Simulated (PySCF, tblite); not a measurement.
**CH12OSeSi4: geometry, infrared bands and NMR shifts**

Aim: predict the infrared bands and NMR shifts of CH12OSeSi4 (`C[Si@@H]([SiH2]O[SiH3])[Se][SiH3]`).

Programs: tblite 0.8.0 and PySCF 2.14.0, with density-fitted response routines of our own. Each step states its level of theory. These are calculated values for one molecule in the gas phase, unless marked as measured. Atoms count from 0, in the outputs and in this text.

## 1. Starting geometry

19 atoms, charge 0, multiplicity 1; geometry from: force field or distance geometry start.

Bonds of the start (Å): C0–Si1 1.85, Si1–Si2 2.23, Si2–O3 1.73, O3–Si4 1.72, Si1–Se5 2.29, Se5–Si6 2.29, C0–H7 1.11, C0–H8 1.12, C0–H9 1.11, Si1–H10 1.46, Si2–H11 1.49, Si2–H12 1.47, Si4–H13 1.47, Si4–H14 1.49, Si4–H15 1.47, Si6–H16 1.47, Si6–H17 1.46, Si6–H18 1.47.

## 2. Optimising the geometry with GFN2-xTB

The job: settings as JSON, then the geometry in Å.

```
{"job": {"kind": "relax", "xc": "GFN2-xTB", "basis": "xTB"}, "charge": 0, "multiplicity": 1}
C      0.864400     0.068100    -1.455700
Si     0.330300     0.872600     0.127000
Si    -1.321500    -0.224600     1.153500
O     -2.286600    -0.913200    -0.108900
Si    -3.807600    -0.121300    -0.205400
Se     2.081700     0.996700     1.592800
Si     3.927500     0.269700     0.446200
H      1.880300     0.435500    -1.722900
H      0.977300    -1.023900    -1.246400
H      0.143500     0.242000    -2.286300
H     -0.158600     2.207200    -0.190200
H     -2.224600     0.710600     1.875700
H     -0.791800    -1.240500     2.072200
H     -4.613900    -0.780700    -1.247600
H     -3.574100     1.297000    -0.592600
H     -4.428600    -0.174100     1.129100
H      3.643900    -0.969300    -0.296400
H      4.355300     1.297500    -0.500200
H      4.993300     0.090500     1.448800
```

Run with:

```sh
> OMP_NUM_THREADS=1 python probes_run.py task.json out
```

The driver reads the jobs from task.json and runs them one after another.

What it wrote:

```text
step      E/eV     max force
  0    -613.44887    2.623
  1    -613.64908    1.787
  2    -613.78361    0.867
  3    -613.82599    0.707
  4    -613.92262    0.569
  5    -613.95296    0.622
  6    -614.05918    0.496
  7    -614.08989    0.410
  8    -614.12934    0.398
  9    -614.15543    0.445
 10    -614.19229    0.475
 11    -614.22350    0.459
 12    -614.24533    0.297
 13    -614.25737    0.261
 14    -614.26854    0.249
 15    -614.27989    0.356
 16    -614.29204    0.362
 17    -614.30429    0.248
 18    -614.31570    0.282
 19    -614.32750    0.252
 20    -614.33899    0.327
 21    -614.34788    0.269
 22    -614.35440    0.186
 23    -614.35949    0.151
 24    -614.36372    0.158
 25    -614.36734    0.180
 26    -614.37019    0.129
 27    -614.37271    0.131
 28    -614.37517    0.115
 29    -614.37732    0.146
 30    -614.37892    0.137
 31    -614.37997    0.107
 32    -614.38104    0.075
 33    -614.38237    0.063
 34    -614.38335    0.078
 35    -614.38439    0.084
 36    -614.38529    0.083
 37    -614.38616    0.078
 38    -614.38689    0.073
 39    -614.38755    0.069
 40    -614.38828    0.073
 41    -614.38924    0.083
 42    -614.39045    0.083
 43    -614.39152    0.066
 44    -614.39218    0.055
 45    -614.39262    0.058
 46    -614.39313    0.068
 47    -614.39386    0.076
 48    -614.39474    0.067
 49    -614.39545    0.067
 50    -614.39587    0.035
 51    -614.39616    0.044
 52    -614.39651    0.044
 53    -614.39695    0.043
 54    -614.39741    0.051
 55    -614.39789    0.045
 56    -614.39840    0.053
 57    -614.39895    0.063
 58    -614.39942    0.048
 59    -614.39978    0.048
 60    -614.40016    0.045
 61    -614.40070    0.082
 62    -614.40154    0.118
 63    -614.40254    0.114
 64    -614.40334    0.062
 65    -614.40381    0.052
 66    -614.40415    0.058
 67    -614.40453    0.085
 68    -614.40494    0.065
 69    -614.40537    0.041
 70    -614.40567    0.046
 71    -614.40622    0.065
 72    -614.40669    0.070
 73    -614.40698    0.038
 74    -614.40710    0.022
 75    -614.40720    0.025
 76    -614.40731    0.031
 77    -614.40747    0.038
 78    -614.40765    0.035
 79    -614.40784    0.030
 80    -614.40801    0.029
 81    -614.40815    0.028
 82    -614.40827    0.024
 83    -614.40839    0.020
 84    -614.40853    0.025
 85    -614.40870    0.034
 86    -614.40890    0.041
 87    -614.40915    0.044
 88    -614.40945    0.037
 89    -614.40979    0.047
 90    -614.41012    0.045
 91    -614.41036    0.034
 92    -614.41052    0.026
 93    -614.41064    0.026
 94    -614.41079    0.034
 95    -614.41109    0.045
 96    -614.41132    0.044
 97    -614.41156    0.029
 98    -614.41169    0.024
 99    -614.41179    0.022
100    -614.41190    0.029
101    -614.41208    0.037
102    -614.41234    0.040
103    -614.41257    0.033
104    -614.41269    0.018
105    -614.41275    0.019
106    -614.41281    0.019
107    -614.41290    0.026
108    -614.41306    0.037
109    -614.41328    0.039
110    -614.41353    0.047
111    -614.41375    0.027
112    -614.41395    0.031
113    -614.41408    0.029
114    -614.41424    0.028
115    -614.41446    0.029
116    -614.41477    0.038
117    -614.41514    0.045
118    -614.41551    0.041
119    -614.41578    0.025
120    -614.41592    0.023
121    -614.41601    0.026
122    -614.41616    0.030
123    -614.41635    0.033
124    -614.41655    0.028
125    -614.41667    0.020
126    -614.41673    0.020
127    -614.41677    0.018
128    -614.41682    0.016
129    -614.41697    0.022
130    -614.41707    0.026
131    -614.41724    0.026
132    -614.41737    0.025
133    -614.41750    0.025
134    -614.41768    0.032
135    -614.41794    0.038
136    -614.41824    0.040
137    -614.41850    0.042
138    -614.41877    0.046
139    -614.41907    0.043
140    -614.41952    0.038
141    -614.41993    0.048
142    -614.42039    0.050
143    -614.42078    0.046
144    -614.42124    0.045
145    -614.42179    0.053
146    -614.42205    0.090
147    -614.42297    0.092
148    -614.42352    0.081
149    -614.42463    0.061
150    -614.42482    0.093
151    -614.42516    0.046
152    -614.42542    0.032
153    -614.42566    0.042
154    -614.42587    0.032
155    -614.42598    0.022
156    -614.42616    0.020
157    -614.42633    0.027
158    -614.42650    0.022
159    -614.42664    0.025
160    -614.42676    0.025
161    -614.42688    0.027
162    -614.42696    0.031
163    -614.42710    0.026
164    -614.42722    0.016
165    -614.42732    0.016
166    -614.42740    0.018
167    -614.42749    0.020
168    -614.42759    0.017
169    -614.42769    0.018
170    -614.42780    0.019
171    -614.42791    0.026
172    -614.42802    0.031
173    -614.42816    0.030
174    -614.42830    0.023
175    -614.42841    0.017
176    -614.42846    0.014
177    -614.42849    0.016
178    -614.42851    0.018
179    -614.42855    0.016
180    -614.42860    0.012
181    -614.42864    0.011
182    -614.42867    0.015
183    -614.42871    0.019
184    -614.42876    0.021
185    -614.42883    0.022
186    -614.42889    0.024
187    -614.42896    0.020
188    -614.42904    0.021
189    -614.42913    0.028
190    -614.42924    0.028
191    -614.42936    0.024
192    -614.42945    0.020
193    -614.42952    0.021
194    -614.42958    0.020
195    -614.42965    0.017
196    -614.42973    0.015
197    -614.42981    0.018
198    -614.42988    0.017
199    -614.42995    0.019
200    -614.43003    0.020
201    -614.43011    0.017
202    -614.43019    0.020
203    -614.43026    0.017
204    -614.43032    0.011
205    -614.43037    0.015
206    -614.43043    0.018
207    -614.43050    0.017
208    -614.43056    0.017
209    -614.43061    0.012
210    -614.43065    0.016
211    -614.43067    0.013
212    -614.43069    0.009
```

Hardware: 1 thread of Arm Neoverse V2, shared host.

The steps of the relaxation: (not every step is listed)

```csv
step,energy from step 0 (eV),largest force (eV/Å)
0,0.0000,2.6233
1,-0.2002,1.7866
2,-0.3347,0.8674
3,-0.3771,0.7070
4,-0.4737,0.5690
5,-0.5041,0.6225
6,-0.6103,0.4960
7,-0.6410,0.4096
8,-0.6805,0.3981
27,-0.9238,0.1314
46,-0.9443,0.0677
65,-0.9549,0.0519
84,-0.9597,0.0251
103,-0.9637,0.0332
122,-0.9673,0.0297
141,-0.9711,0.0477
160,-0.9779,0.0255
179,-0.9797,0.0164
198,-0.9810,0.0170
207,-0.9816,0.0170
208,-0.9817,0.0166
209,-0.9817,0.0123
210,-0.9818,0.0163
211,-0.9818,0.0132
212,-0.9818,0.0092
```

Distances of close pairs at the start and the end, largest changes first:

```csv
bond,before (Å),after (Å),change (Å)
Si2–O3,1.732,1.623,-0.108
O3–Si4,1.718,1.620,-0.098
Si1–Si2,2.233,2.312,+0.079
C0–Si1,1.854,1.911,+0.057
Si1–Se5,2.287,2.341,+0.054
C0–H8,1.118,1.088,-0.030
Si4–H14,1.489,1.459,-0.029
C0–H9,1.113,1.086,-0.027
```

The end geometry stands in the next job.

## 3. Harmonic vibrations with GFN2-xTB

The job: settings as JSON, then the geometry in Å.

```
{"job": {"kind": "ir", "xc": "GFN2-xTB", "basis": "xTB"}, "charge": 0, "multiplicity": 1}
C      0.766647    -0.302190    -1.356014
Si     0.494813     0.581681     0.316057
Si    -1.397191    -0.073717     1.472558
O     -2.555402     0.199490     0.368331
Si    -3.958243     0.083853    -0.432812
Se     2.334569     0.076976     1.673556
Si     4.080143     0.555010     0.305034
H      1.656096     0.058157    -1.867914
H      0.879925    -1.374403    -1.213383
H     -0.085969    -0.143148    -2.009556
H      0.676998     2.023557     0.051592
H     -1.754673     0.730281     2.644782
H     -1.469394    -1.491759     1.843891
H     -3.796729    -1.010630    -1.387842
H     -4.103921     1.380408    -1.086581
H     -5.023726    -0.190120     0.526380
H      4.186945    -0.495611    -0.702822
H      3.816650     1.842080    -0.330102
H      5.242659     0.589664     1.177381
```

What it wrote:

```text
mode    cm-1     km/mol
  1     -18.7      0.14
  2      16.0      0.06
  3      18.7      1.15
  4      30.8      0.49
  5      61.3      3.53
  6      70.0      1.10
  7      78.7      1.05
  8      94.7      1.17
  9     114.1      1.00
 10     125.6      1.18
 11     148.5      6.73
 12     155.2      5.45
 13     308.1     76.51
 14     371.1     28.36
 15     411.1     25.13
 16     458.9     16.93
 17     518.9     37.68
 18     533.1     38.66
 19     558.2      2.70
 20     587.8    194.61
 21     595.2     41.57
 22     604.7    138.93
 23     616.3     80.77
 24     622.9    261.00
 25     723.0    262.63
 26     724.5    622.90
 27     747.1    330.95
 28     760.6    223.29
 29     768.3    204.18
 30     778.3     72.67
 31     780.4    115.31
 32     789.5    443.52
 33     806.2    274.18
 34     817.4    132.50
 35     826.0    168.70
 36    1092.6    701.75
 37    1353.1     12.66
 38    1468.2      1.77
 39    1470.3      0.76
 40    2120.3    161.88
 41    2189.9    329.08
 42    2218.3    124.95
 43    2263.1    353.20
 44    2279.9    346.43
 45    2282.7    306.10
 46    2288.7    204.31
 47    2293.2    122.10
 48    2340.0    222.29
 49    3019.4     19.68
 50    3024.1     13.69
 51    3040.5     19.71
```

Hardware: 1 thread of Arm Neoverse V2, shared host.

The strongest bands and the atoms that carry them (share of the mass-weighted mode):

```csv
cm⁻¹,km/mol,atoms
724,622.9,"C0 19 %, H12 18 %, Si1 16 %, H11 15 %"
747,330.9,"H18 39 %, H17 38 %, H16 10 %"
790,443.5,"H12 29 %, H11 28 %"
1093,701.8,O3 79 %
2190,329.1,"H12 74 %, H11 20 %"
2263,353.2,H13 84 %
2280,346.4,"H15 52 %, H14 41 %"
2283,306.1,"H16 83 %, H17 12 %"
```

## 4. Nuclear shieldings: PBE0/pcSseg-1

The job, as its differences from that of step 3:

```diff
@@ -1,2 +1,2 @@
-{"job": {"kind": "ir", "xc": "GFN2-xTB", "basis": "xTB"}, "charge": 0, "multiplicity": 1}
+{"job": {"kind": "nmr", "xc": "PBE0", "basis": "pcSseg-1"}, "charge": 0, "multiplicity": 1}
 C      0.766647    -0.302190    -1.356014
```

With the program's defaults for keys left out, this is: GIAO PBE0/pcSseg-1 NMR shielding, non-relativistic, gas phase.

What it wrote:

```text
coarse grid: 73008 points
cycle   1  E = -3678.8328594273  dE = -6.796e-01  |g| = 1.036e+00  |ddm| = 4.072e+00
cycle   2  E = -3678.6217788181  dE =  2.111e-01  |g| = 1.366e+00  |ddm| = 1.850e+00
cycle   3  E = -3678.9561975071  dE = -3.344e-01  |g| = 2.714e-01  |ddm| = 1.469e+00
cycle   4  E = -3678.9684162031  dE = -1.222e-02  |g| = 5.021e-02  |ddm| = 2.506e-01
cycle   5  E = -3678.9689237373  dE = -5.075e-04  |g| = 2.164e-02  |ddm| = 6.651e-02
cycle   6  E = -3678.9690309167  dE = -1.072e-04  |g| = 2.528e-03  |ddm| = 1.996e-02
cycle   7  E = -3678.9690318659  dE = -9.492e-07  |g| = 8.044e-04  |ddm| = 3.353e-03
final grid: 147664 points
cycle   8  E = -3678.9690308171  dE =  9.412e-09  |g| = 9.774e-04  |ddm| = 2.957e-03
cycle   9  E = -3678.9690306579  dE =  1.593e-07  |g| = 1.280e-03  |ddm| = 2.997e-03
cycle  10  E = -3678.9690311066  dE = -4.487e-07  |g| = 1.007e-04  |ddm| = 1.659e-03
cycle  11  E = -3678.9690311085  dE = -1.977e-09  |g| = 1.605e-05  |ddm| = 1.019e-04
cycle  12  E = -3678.9690311086  dE = -5.002e-11  |g| = 5.264e-06  |ddm| = 1.816e-05
converged SCF energy = -3678.9690311086

GIAO shielding tensors (ppm)
atom      isotropic    diamagn.    paramagn.     s11        s22        s33       span
  0 C      187.627     257.515     -69.888    177.995    191.791    193.095     15.099
  1 Si     378.629     881.779    -503.150    324.783    401.206    409.896     85.113
  2 Si     377.515     879.889    -502.374    325.999    352.116    454.430    128.431
  3 O      349.645     399.290     -49.646    258.824    391.030    399.079    140.255
  4 Si     389.770     880.333    -490.563    352.948    355.045    461.317    108.369
  5 Se    2419.298    3005.273    -585.975   2288.333   2383.259   2586.304    297.971
  6 Si     410.682     879.905    -469.223    375.239    399.522    457.286     82.047
  7 H       30.760      33.041      -2.282     25.128     30.294     36.857     11.729
  8 H       31.250      33.837      -2.587     27.465     28.908     37.377      9.911
  9 H       31.164      34.038      -2.874     25.661     28.590     39.241     13.580
 10 H       26.307      31.314      -5.007     22.111     25.153     31.657      9.546
 11 H       26.138      28.902      -2.764     21.928     26.163     30.322      8.393
 12 H       26.168      29.956      -3.788     22.208     26.416     29.879      7.671
 13 H       26.638      29.893      -3.256     22.870     25.558     31.486      8.616
 14 H       26.671      29.226      -2.555     22.975     25.162     31.876      8.901
 15 H       26.643      27.620      -0.976     23.046     24.883     32.002      8.956
 16 H       26.959      29.303      -2.345     22.218     25.267     33.392     11.174
 17 H       27.042      29.178      -2.136     23.008     24.798     33.320     10.312
 18 H       27.068      28.312      -1.244     22.577     24.411     34.218     11.641
```

Wall time 54 s (1 thread of Arm Neoverse V2, shared host); peak memory 1.1 GiB.

Shifts follow as δ = σ(reference) − σ, with reference shieldings (ppm) from runs at the same level and on the same kind of geometry: ¹H TMS 31.72, ¹³C TMS 186.9, ²⁹Si TMS 349.2, ¹⁷O H2O 336.1, ⁷⁷Se Me2Se 1758. The references are single molecules in the gas phase, so shifts against H2O, NH3, PH3, H3PO4 or CFCl3 are not on the usual liquid scales and can be off by tens of ppm. Atoms listed in one row are averaged.

```csv
atoms,environment,σ (ppm),δ (ppm)
C0,methyl carbon bonded to Si,187.6,-0.7
H11,"hydrogen on a silicon bonded to O, Si",26.14,5.58
H12,"hydrogen on a silicon bonded to O, Si",26.17,5.55
H10,"hydrogen on a silicon bonded to C, Se, Si",26.31,5.41
"H13, H14, H15",hydrogen on a silicon bonded to O,26.65,5.07
"H16, H17, H18",hydrogen on a silicon bonded to Se,27.02,4.69
"H7, H8, H9",hydrogen on a methyl carbon bonded to Si,31.06,0.66
Si2,"silicon bonded to O, Si, 2 H",377.5,-28.4
Si1,"silicon bonded to C, Se, Si, H",378.6,-29.5
Si4,"silicon bonded to O, 3 H",389.8,-40.6
Si6,"silicon bonded to Se, 3 H",410.7,-61.5
O3,oxygen bonded to 2 Si,349.6,-13.6
Se5,selenium bonded to 2 Si,2419,-661
```

The run also stored atomic charges by several schemes (e):

```csv
atoms,Mulliken,IAO,Hirshfeld,ESP fit
C0,-0.61,-0.69,-0.21,-0.32
Si1,0.38,0.48,0.24,0.13
Si2,0.69,0.76,0.33,0.62
O3,-0.73,-0.90,-0.31,-0.44
Si4,0.74,0.89,0.40,0.61
Se5,-0.63,-0.38,-0.17,-0.35
Si6,0.50,0.49,0.27,0.29
```

Mayer bond orders: C0–Si1 0.94, Si1–Si2 0.90, Si2–O3 0.91, O3–Si4 0.92, Si1–Se5 0.90, Se5–Si6 0.94.

The fields below are evaluated on a grid from the run's orbitals.

Frontier orbitals at PBE0/pcSseg-1, with the share of their density that lies nearest to each atom:

```csv
orbital,energy (eV),lies on
HOMO,-6.63,Se5 80 %
LUMO,-0.92,"Si1, Si2 about 16 % each; Se5 10 %; O3 10 %"
```

ELF in a plane through or near 9 of the atoms.

Ten even steps from '0' (0.00) to '9' (1.00):
```
0000000000000000000000000000
0000000000000000000000000000
0000000000000002551000000000
0000000024420019998000000000
0000000157751019999100000000
0001410278872029997000000000
0019991273373153361000640000
0059997572276591325306997000
0049990076681296287729999100
0005848824343754382704999100
0000220021032141288272895000
0000036520048930033140110000
0000025400995673000576200000
0000001103997999000575100000
0000000002993899000121000000
0000000000220262000000000000
0000000000000000000000000000
0000000000000000000000000000
0000000000000000000000000000
0000000000000000000000000000
```
The map spans 15.7 Å across and 10.6 Å up, centred on the molecule. Atoms in the plane (x, y in Å): Si1 (-0.5, 0.4), O3 (2.5, 0.4), Si4 (4.0, -0.4), Si6 (-4.1, 0.3), H7 (-1.6, -1.9), H9 (0.1, -2.0), H11 (1.7, 2.7), H15 (5.0, 0.6), H18 (-5.3, 1.1).

log10 of the density (e/Å³) in the same plane.

Ten even steps from '0' (-4.0) to '9' (1.6):
```
0000000000000000000000000000
0000000000000001111000000000
0000000122221122332100000000
0000001234432234543210000000
0001122345543345664310000000
0012333456654446765321211000
0124554567765556765433332100
0135666667766666766545543200
0135677766667766678756654210
0124569965568965688776764210
0023456755556765577798653200
0012456654467754455687543100
0001345544577764334566432000
0001233334677765323455421000
0000112223555654212333210000
0000000012344443101222100000
0000000001222221000111000000
0000000000001100000000000000
0000000000000000000000000000
0000000000000000000000000000
```
The map spans 15.7 Å across and 10.6 Å up, centred on the molecule. Atoms in the plane (x, y in Å): Si1 (-0.5, 0.4), O3 (2.5, 0.4), Si4 (4.0, -0.4), Si6 (-4.1, 0.3), H7 (-1.6, -1.9), H9 (0.1, -2.0), H11 (1.7, 2.7), H15 (5.0, 0.6), H18 (-5.3, 1.1).

On the surface of density 0.002 e/bohr³ the electrostatic potential runs from -0.95 V near Se5 to 1.44 V near H14.

## 5. Outcome

| quantity | value |
| --- | --- |
| strongest single infrared mode (GFN2-xTB) | 1093 cm⁻¹, 702 km/mol |
| zero-point energy (GFN2-xTB) | 72.0 kcal/mol |
| ¹³C shifts against TMS (PBE0/pcSseg-1) | -0.7 ppm |
| ¹H shifts against TMS (PBE0/pcSseg-1, means over atoms taken as alike) | 5.58, 5.55, 5.41, 5.07, 4.69, 0.66 ppm |
| ²⁹Si shifts against TMS (PBE0/pcSseg-1) | -28.4, -29.5, -40.6, -61.5 ppm |
| ¹⁷O shifts against H2O (PBE0/pcSseg-1) | -13.6 ppm |
| ⁷⁷Se shifts against Me2Se (PBE0/pcSseg-1) | -661 ppm |
| surface potential, least and greatest | -0.95 V and 1.44 V |

In words: Relaxing lowered the energy by 0.982 eV in 212 steps; the close pair that moved most is Si2–O3, from 1.732 to 1.623 Å. The lowest mode is slightly imaginary (19i cm⁻¹), a soft motion within the noise of the Hessian, so the minimum is not strictly shown. The strongest single mode, at 1093 cm⁻¹, moves mainly O3. GFN2-xTB is a fitted tight-binding method: band positions and strengths are rough. Its intensities can rank the bands wrongly. At PBE0/pcSseg-1: Shielding is most anisotropic at Se5 (span 298 ppm, paramagnetic term -586 ppm). At PBE0/pcSseg-1, counted by nearest atom on the grid, the HOMO lies on Se5 80 %, the LUMO on Si1, Si2 about 16 % each; Se5 10 %. Spin-orbit coupling is left out, which matters for shieldings and couplings at and beside the heavy atoms.
